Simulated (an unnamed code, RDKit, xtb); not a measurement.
# C3H10B2ClN: which of the isomers drawn lies lowest?, part 2 of 2

A sample of isomers of C3H10B2ClN is drawn. Aim: find which of them has the lowest free energy at 298.15 K, then its properties. The sample is small against all isomers, and the most stable one of this formula need not be in it.

xtb, the unnamed code and PySCF; isolated molecules.

## Step 10: c366a at MP2/def2-TZVPP

File input.yaml:

```yaml
crystal:
  periodic: [false, false, false]
  atoms:
    - {symbol: C, position_ang: [1.523519, 0.899806, 2.368053]}
    - {symbol: C, position_ang: [1.736016, 1.818886, -0.204588]}
    - {symbol: C, position_ang: [-0.562872, -1.565212, 2.526222]}
    - {symbol: B, position_ang: [1.108430, 0.811478, 0.842096]}
    - {symbol: B, position_ang: [-0.587225, -1.207654, 0.995441]}
    - {symbol: Cl, position_ang: [-1.642935, -2.169407, -0.096902]}
    - {symbol: "N", position_ang: [0.162991, -0.168709, 0.359861]}
    - {symbol: H, position_ang: [2.273183, 1.692903, 2.556532]}
    - {symbol: H, position_ang: [1.944372, -0.059263, 2.737012]}
    - {symbol: H, position_ang: [0.644315, 1.108068, 3.014568]}
    - {symbol: H, position_ang: [1.387385, 1.702365, -1.251195]}
    - {symbol: H, position_ang: [1.536489, 2.866380, 0.111958]}
    - {symbol: H, position_ang: [2.844554, 1.725726, -0.197533]}
    - {symbol: H, position_ang: [-0.011492, -0.112326, -0.650368]}
    - {symbol: H, position_ang: [-0.841595, -0.685940, 3.143687]}
    - {symbol: H, position_ang: [-1.246127, -2.397720, 2.775357]}
    - {symbol: H, position_ang: [0.461750, -1.847681, 2.847563]}
basis:
  gaussian: {orbitals: def2-TZVPP}
correlation: {method: mp2, frozen_orbitals: {Cl: 5, "N": 1, B: 1, C: 1, H: 0}}
```

Command:

```console
$ dft run input.yaml --threads 4 --pin off --max-ram 7830MiB --events-out events.jsonl --progress --plain --runs-dir runs
```

Standard output:

```text
Warning: RAYON_NUM_THREADS=4 ignored (pool sized by the plan → 4); use --threads N
Functional definition: HF
  name "HF"
  exchange = exact_x
  correlation = 0
2148 factors; integrals over basis functions are off by at most 1.2e-3 eV
mean field evaluation 1: about -18579.0535 eV, gradient 4.9e1 eV
mean field evaluation 2: about -18579.2778 eV, gradient 4.9e1 eV
mean field evaluation 4: about -18585.2870 eV, gradient 4.8e0 eV
mean field evaluation 8: about -18585.3767 eV, gradient 2.8e-1 eV
mean field -18585.37716417 eV, -683.0000131620 hartree, gradient 3.4e-6 eV, S^2 0.000000; 0 other end points of the search recorded, 0 dependent functions left out
11 core orbitals not correlated: weight in the atoms' cores, before any rotation towards them, 1.000 or more for the frozen orbitals, at most 0.000 for the correlated occupied ones
reference -18585.37716417 eV, -683.0000131620 hartree; 20, 20 occupied and 337, 337 virtual orbitals, 2148 factors
second order -30.65078617 eV of doubles, -0.00000000 eV of singles
Total energy: -18616.02795033 eV, -684.1264087777 hartree
```

Wall time 9.3 s (4 threads of Arm Neoverse V1, shared host); peak memory 1.4 GiB.

## Step 11: c464c at CCSD(T)/def2-SVP

File input.yaml:

```yaml
crystal:
  periodic: [false, false, false]
  atoms:
    - {symbol: C, position_ang: [0.232946, -0.190855, -0.319873]}
    - {symbol: C, position_ang: [-0.217526, -0.314497, -1.777885]}
    - {symbol: C, position_ang: [-1.248177, -1.424418, -1.978732]}
    - {symbol: B, position_ang: [0.803402, 2.202650, 0.199957]}
    - {symbol: B, position_ang: [2.634896, 0.637040, -0.308822]}
    - {symbol: Cl, position_ang: [3.236069, -0.972444, -0.744449]}
    - {symbol: N, position_ang: [1.233102, 0.878615, -0.126781]}
    - {symbol: H, position_ang: [1.628253, 3.082612, 0.324485]}
    - {symbol: H, position_ang: [-0.386356, 2.412635, 0.347682]}
    - {symbol: H, position_ang: [3.443568, 1.523020, -0.164834]}
    - {symbol: H, position_ang: [0.665767, -1.155020, 0.017113]}
    - {symbol: H, position_ang: [-0.640520, 0.028968, 0.326608]}
    - {symbol: H, position_ang: [0.675655, -0.503214, -2.411345]}
    - {symbol: H, position_ang: [-0.633069, 0.663461, -2.105913]}
    - {symbol: H, position_ang: [-1.565204, -1.493970, -3.038040]}
    - {symbol: H, position_ang: [-0.838235, -2.413789, -1.687326]}
    - {symbol: H, position_ang: [-2.158575, -1.249303, -1.368293]}
basis:
  gaussian:
    orbitals: def2-SVP
total_charge: 0
correlation:
  method: ccsd_t
  frozen_orbitals: {Cl: 5, "N": 1, B: 1, C: 1, H: 0}
```

Command:

```console
$ dft run input.yaml --threads 4 --pin off --max-ram 7830MiB --events-out events.jsonl --progress --plain --runs-dir runs
```

Standard output, shortened:

```text
Warning: RAYON_NUM_THREADS=4 ignored (pool sized by the plan → 4); use --threads N
[... 2 set-up lines as earlier in the session ...]
[...]
1551 factors; integrals over basis functions are off by at most 1.2e-3 eV
[...]
mean field -18573.02913714 eV, -682.5462315388 hartree, gradient 4.1e-6 eV, S^2 0.000000; 0 other end points of the search recorded, 0 dependent functions left out
11 core orbitals not correlated: weight in the atoms' cores, before any rotation towards them, 1.000 or more for the frozen orbitals, at most 0.000 for the correlated occupied ones
reference -18573.02913714 eV, -682.5462315388 hartree; 20, 20 occupied and 121, 121 virtual orbitals, 1551 factors
second order -24.51753379 eV of doubles, -0.00000000 eV of singles
cycle   1  -25.91886548 eV  change    -1.4e0 eV  update   1.1e-1
[...]
cycle   9  -26.72281475 eV  change   -1.6e-6 eV  update   3.1e-5
perturbative correction -0.81193362 eV, -0.0298380103 hartree
Total energy: -18600.56388552 eV, -683.5581148778 hartree
```

It took 32 s on 4 threads of Arm Neoverse V1, shared host; peak memory 1.4 GiB.

## Step 12: Free energies and the winner

Energies in kcal/mol from c366a; G adds the thermal terms to the CCSD(T)/def2-SVP + MP2/def2-TZVPP - MP2/def2-SVP energy. The columns left of the relaxed level are at the tight-binding geometries.

```
 label        SMILES     spin  r2SCAN-D4/def2-SVP  PBE-D3(BJ)/def2-SVP  HF/def2-SVP  MP2/def2-SVP  CCSD(T)/def2-SVP + MP2/def2-TZVPP - MP2/def2-SVP      G  share at equilibrium     T1
 c366a  CB(C)NB(C)Cl  singlet                 0.0                  0.0          0.0           0.0                                               0.0    0.0               100.0 %  0.011
 c464c    BN(BCl)CCC  singlet                41.4                 38.2         35.9          34.5                                              35.8   36.5               < 0.1 %  0.011
c366at  CB(C)NB(C)Cl  triplet               132.8                100.3        114.7         115.9                                             113.7  111.3               < 0.1 %  0.021
```

Lowest found: c366a, `CB(C)NB(C)Cl`, a singlet. Bond lengths: C1–B4 1.584 Å, C2–B4 1.582 Å, C3–B5 1.572 Å, B5–Cl6 1.798 Å, B4–N7 1.445 Å, B5–N7 1.430 Å, C1–H8 1.107 Å, C1–H9 1.110 Å, C1–H10 1.111 Å, C2–H11 1.109 Å, C2–H12 1.112 Å, C2–H13 1.112 Å, N7–H14 1.027 Å, C3–H15 1.110 Å, C3–H16 1.105 Å, C3–H17 1.110 Å. Some angles: C1–B4–C2 119.9°, C1–B4–N7 122.1°, C2–B4–N7 118.1°, C3–B5–Cl6 118.6°, C3–B5–N7 126.1°, Cl6–B5–N7 115.2°, B4–N7–B5 133.4°, B4–C1–H8 112.4°, B4–C1–H9 111.8°, B4–C1–H10 111.3°.

```xyz
17

C     1.5235    0.8998    2.3681
C     1.7360    1.8189   -0.2046
C    -0.5629   -1.5652    2.5262
B     1.1084    0.8115    0.8421
B    -0.5872   -1.2077    0.9954
Cl   -1.6429   -2.1694   -0.0969
N     0.1630   -0.1687    0.3599
H     2.2732    1.6929    2.5565
H     1.9444   -0.0593    2.7370
H     0.6443    1.1081    3.0146
H     1.3874    1.7024   -1.2512
H     1.5365    2.8664    0.1120
H     2.8446    1.7257   -0.1975
H    -0.0115   -0.1123   -0.6504
H    -0.8416   -0.6859    3.1437
H    -1.2461   -2.3977    2.7754
H     0.4617   -1.8477    2.8476
```

## Step 13: Results

What follows sums up all 2 parts.

```
                                 quantity                                                                    value
                   lowest structure found                                                    CB(C)NB(C)Cl, singlet
                            next finalist                           BN(BCl)CCC, singlet, 36.5 kcal/mol higher in G
share at equilibrium, among the finalists                                                                  100.0 %
                                   funnel  16 starts, 13 minima at GFN2-xTB, 6 screening runs, 3 relaxed, 3 ranked
```

In words: The search ends on `CB(C)NB(C)Cl`. The margin of 36.5 kcal/mol over the next finalist is beyond the usual error of the last level; it says nothing of structures that weren't ranked. r2SCAN-D4/def2-SVP, PBE-D3(BJ)/def2-SVP, HF/def2-SVP and MP2/def2-SVP already put its bonding pattern lowest among the structures in one piece. One minimum inside the window was never screened. Lowest found is not proven lowest: the search is finite, and each finalist counts with one conformer. Only 4 drawn patterns were tried, so whole families of isomers are missing, and the result ranks this sample alone. The lowest isomer need not be the one that is made and kept in a bottle, which depends on barriers.
